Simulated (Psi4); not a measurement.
# C6H2I2OS (SMILES O=C1C(I)=CC(=S)C=C1I): LRC-wPBEh/3-21G

What is the electrostatic solvation energy at fixed shape (C-PCM, toluene) of C6H2I2OS at LRC-wPBEh/3-21G? 

The results are computed with Psi4 1.11.

1 further run of the same task is left out (it didn't finish).

### 1 The structure to begin with

The species is C6H2I2OS (12 atoms), meant as a singlet with charge 0. As SMILES, `O=C1C(I)=CC(=S)C=C1I`. The shape is that of a GFN2-xTB (4 decimals) optimisation.

Bond lengths: O1–C2 1.210 Å, C2–C3 1.470 Å, C3–I4 2.092 Å, C3–C5 1.347 Å, C5–C6 1.432 Å, C6–S7 1.658 Å, C6–C8 1.432 Å, C2–C9 1.470 Å, C8–C9 1.347 Å, C9–I10 2.092 Å, C5–H11 1.080 Å, C8–H12 1.080 Å. Some angles: O1–C2–C3 122.9°, O1–C2–C9 122.9°, C3–C2–C9 114.1°, C2–C3–I4 114.2°, C2–C3–C5 122.9°, I4–C3–C5 122.9°, C3–C5–C6 120.7°, C5–C6–S7 120.6°, C5–C6–C8 118.7°, S7–C6–C8 120.6°.

### 2 A single-point energy at LRC-wPBEh/3-21G

Input file c6h2i2os.sdf:

```

     RDKit          3D

 12 12  0  0  0  0  0  0  0  0999 V2000
    0.0000    2.6139    0.0000 O   0  0  0  0  0  0  0  0  0  0  0  0
    0.0000    1.4040    0.0000 C   0  0  0  0  0  0  0  0  0  0  0  0
    1.2337    0.6045    0.0000 C   0  0  0  0  0  0  0  0  0  0  0  0
    2.9903    1.7398    0.0000 I   0  0  0  0  0  0  0  0  0  0  0  0
    1.2320   -0.7422    0.0000 C   0  0  0  0  0  0  0  0  0  0  0  0
    0.0000   -1.4722    0.0000 C   0  0  0  0  0  0  0  0  0  0  0  0
    0.0000   -3.1305    0.0000 S   0  0  0  0  0  0  0  0  0  0  0  0
   -1.2320   -0.7422    0.0000 C   0  0  0  0  0  0  0  0  0  0  0  0
   -1.2337    0.6045    0.0000 C   0  0  0  0  0  0  0  0  0  0  0  0
   -2.9903    1.7398    0.0000 I   0  0  0  0  0  0  0  0  0  0  0  0
    2.1510   -1.3097    0.0000 H   0  0  0  0  0  0  0  0  0  0  0  0
   -2.1510   -1.3097    0.0000 H   0  0  0  0  0  0  0  0  0  0  0  0
  2  1  2  0
  3  2  1  0
  4  3  1  0
  5  3  2  0
  6  5  1  0
  7  6  2  0
  8  6  1  0
  9  8  2  0
  9  2  1  0
 10  9  1  0
 11  5  1  0
 12  8  1  0
M  END
$$$$
```

Input file job.py:

```python
import psi4
from rdkit import Chem

psi4.set_memory(3300000000)
psi4.set_num_threads(1)
psi4.set_output_file('c6h2i2os.out', False)

rd = Chem.SDMolSupplier('c6h2i2os.sdf', removeHs=False, sanitize=False)[0]
xyz = rd.GetConformer().GetPositions()
atoms = '\n'.join(f'{a.GetSymbol()} {x:.4f} {y:.4f} {z:.4f}' for a, (x, y, z) in zip(rd.GetAtoms(), xyz))
molecule = psi4.geometry('0 1\n' + atoms + '\nsymmetry c1')

psi4.set_options({
    'scf_type': 'pk',
})

result, w = psi4.energy('lrc-wpbeh/3-21G', return_wfn=True)
print(f'lrc-wpbeh/3-21G energy: {result:.10f} Eh')
```

The run is started by

```bash
$ python job.py
```

c6h2i2os.out:

```text
[...]
  Running in c1 symmetry.
[...]
  Nuclear repulsion = 1535.513340300966775
[...]
  Multiplicity = 1
[...]
  Nalpha       = 84
  Nbeta        = 84
[...]
    Number of basis functions: 146
[...]
   @RKS iter   1: -14479.18032207109172   -4.26891e+00   4.49121e-03 DIIS/ADIIS
[...]
   @RKS iter  10: -14479.35114661240914   -1.30958e-07   4.12916e-07 DIIS
[...]
    Orbital Energies [Eh]
    ---------------------
    Doubly Occupied:
       1A   -1159.269445     2A   -1159.269405     3A   -175.667796
       4A   -175.667782     5A   -164.414816     6A   -164.414777
       7A   -164.411924     8A   -164.411890     9A   -164.411858
      10A   -164.411852    11A    -88.316496    12A    -35.852509
      13A    -35.852509    14A    -31.011509    15A    -31.011502
      16A    -31.004972    17A    -31.004970    18A    -31.004649
      19A    -31.004641    20A    -22.933968    21A    -22.933954
      22A    -22.931392    23A    -22.931246    24A    -22.931184
      25A    -22.931147    26A    -22.926252    27A    -22.926240
      28A    -22.926238    29A    -22.926237    30A    -19.162177
      31A    -10.339033    32A    -10.315767    33A    -10.299968
      34A    -10.299778    35A    -10.266051    36A    -10.265905
[...]
  @RKS Final Energy: -14479.35114661240914
   => Energetics <=
    Nuclear Repulsion Energy =           1535.5133403009667745
    One-Electron Energy =              -22975.3253008827123267
    Two-Electron Energy =                7281.8947489545435019
    DFT Exchange-Correlation Energy =    -321.4339349852074861
    Empirical Dispersion Energy =           0.0000000000000000
    VV10 Nonlocal Energy =                  0.0000000000000000
    Total Energy =                     -14479.3511466124091385
[...]
 Multipole Moments:
 ------------------------------------------------------------------------------------
     Multipole            Electronic (a.u.)      Nuclear  (a.u.)        Total (a.u.)
 ------------------------------------------------------------------------------------
 L = 1.  Multiply by 2.5417464519 to convert [e a0] to [Debye]
 Dipole X            :          0.0000000            0.0000000            0.0000000
 Dipole Y            :         -0.0000000            0.0000000           -0.0000000
 Dipole Z            :         33.3030547          -33.5823455           -0.2792908
 Magnitude           :                                                    0.2792908
[...]
```

The script printed:

```text
lrc-wpbeh/3-21G energy: -14479.3511466124 Eh
```

Run time: 19 s. Hardware: 1 thread of Intel Xeon 6975P-C (Granite Rapids), shared host; peak memory 1.7 GiB.

### 3 A single-point energy at LRC-wPBEh/3-21G (C-PCM toluene)

Input file c6h2i2os.xyz:

```xyz
12
C6H2I2OS
O      0.000000     2.613900     0.000000
C      0.000000     1.404010     0.000000
C      1.233730     0.604450     0.000000
I      2.990350     1.739850     0.000000
C      1.231990    -0.742200     0.000000
C      0.000000    -1.472180     0.000000
S      0.000000    -3.130470     0.000000
C     -1.231990    -0.742200     0.000000
C     -1.233730     0.604450     0.000000
I     -2.990350     1.739850     0.000000
H      2.151010    -1.309720     0.000000
H     -2.151010    -1.309720     0.000000
```

Input file c6h2i2os.py:

```python
import psi4

psi4.set_memory('3300 MB')
psi4.set_num_threads(1)
psi4.core.set_output_file('psi4.out', False)

with open('c6h2i2os.xyz') as f:
    atoms = ''.join(f.readlines()[2:])
m = psi4.geometry('0 1\n' + atoms + 'symmetry c1')

psi4.set_options(dict(scf_type='pk', pcm=True))
psi4.pcm_helper("""
  Units = Angstrom
  Medium {
    SolverType = CPCM
    Solvent = Toluene
  }
  Cavity {
    Type = GePol
    RadiiSet = UFF
    Scaling = False
    Area = 0.5
    Mode = Implicit
  }
""")

e_tot = psi4.energy("lrc-wpbeh/3-21G")
print(f'lrc-wpbeh/3-21G energy: {e_tot:.10f} Eh')
```

The run is started by

```bash
$ python c6h2i2os.py
```

psi4.out:

```text
[...]
  Running in c1 symmetry.
[...]
  Nuclear repulsion = 1535.493334539080934
[...]
  Multiplicity = 1
[...]
  Nalpha       = 84
  Nbeta        = 84
[...]
    Number of basis functions: 146
[...]
   @RKS iter   1: -14479.19122655212232   -4.27976e+00   4.43807e-03 ADIIS/DIIS
[...]
   @RKS iter  10: -14479.35628496462414   -6.57528e-08   5.22167e-07 DIIS
[...]
    Orbital Energies [Eh]
    ---------------------
    Doubly Occupied:
       1A   -1159.266343     2A   -1159.266303     3A   -175.664672
       4A   -175.664658     5A   -164.411691     6A   -164.411651
       7A   -164.408810     8A   -164.408776     9A   -164.408737
      10A   -164.408731    11A    -88.313953    12A    -35.849357
      13A    -35.849357    14A    -31.008336    15A    -31.008328
      16A    -31.001819    17A    -31.001817    18A    -31.001521
      19A    -31.001513    20A    -22.930806    21A    -22.930793
      22A    -22.928247    23A    -22.928099    24A    -22.928021
      25A    -22.927984    26A    -22.923119    27A    -22.923106
      28A    -22.923104    29A    -22.923103    30A    -19.159981
      31A    -10.337142    32A    -10.312619    33A    -10.295333
      34A    -10.295145    35A    -10.260835    36A    -10.260690
[...]
  @RKS Final Energy: -14479.35628496462414
   => Energetics <=
    Nuclear Repulsion Energy =           1535.4933345390809336
    One-Electron Energy =              -22975.1860129880114982
    Two-Electron Energy =                7281.7764019065571119
    DFT Exchange-Correlation Energy =    -321.4345274010137246
    Empirical Dispersion Energy =           0.0000000000000000
    VV10 Nonlocal Energy =                  0.0000000000000000
    PCM Polarization Energy =              -0.0054810212380360
    Total Energy =                     -14479.3562849646241375
[...]
 Multipole Moments:
 ------------------------------------------------------------------------------------
     Multipole            Electronic (a.u.)      Nuclear  (a.u.)        Total (a.u.)
 ------------------------------------------------------------------------------------
 L = 1.  Multiply by 2.5417464519 to convert [e a0] to [Debye]
 Dipole X            :         -0.0000000            0.0000000           -0.0000000
 Dipole Y            :         -0.0000000            0.0000000           -0.0000000
 Dipole Z            :         33.2566457          -33.5830798           -0.3264341
 Magnitude           :                                                    0.3264341
[...]
```

On the terminal:

```text
lrc-wpbeh/3-21G energy: -14479.3562849646 Eh
```

It took 26 s on 1 thread of Intel Xeon 6975P-C (Granite Rapids), shared host; peak memory 1.7 GiB.

### 4 Outcome

Level: LRC-wPBEh/3-21G.

```
                                        quantity            value
                         gas phase: total energy  -14479.35115 Eh
                        gas phase: dipole moment           0.71 D
                          gas phase: HOMO energy         -9.13 eV
                          gas phase: LUMO energy         -2.99 eV
                        gas phase: HOMO–LUMO gap          6.14 eV
                    C-PCM, toluene: total energy  -14479.35628 Eh
                   C-PCM, toluene: dipole moment           0.83 D
                     C-PCM, toluene: HOMO energy         -9.06 eV
                     C-PCM, toluene: LUMO energy         -2.91 eV
                   C-PCM, toluene: HOMO–LUMO gap          6.15 eV
      C-PCM, toluene: solvent term in the energy     -14.4 kJ/mol
energy change from gas to solvent at fixed shape        -0.140 eV
```

**Reading.** The solvent model (C-PCM, toluene) lowers the energy by 0.14 eV (−3.2 kcal/mol) at the same shape. It holds the electrostatic part alone, without cavity or dispersion terms. Relativity is left out (gas phase) although the molecule holds a heavy atom. Relativity is left out (C-PCM, toluene) although the molecule holds a heavy atom.
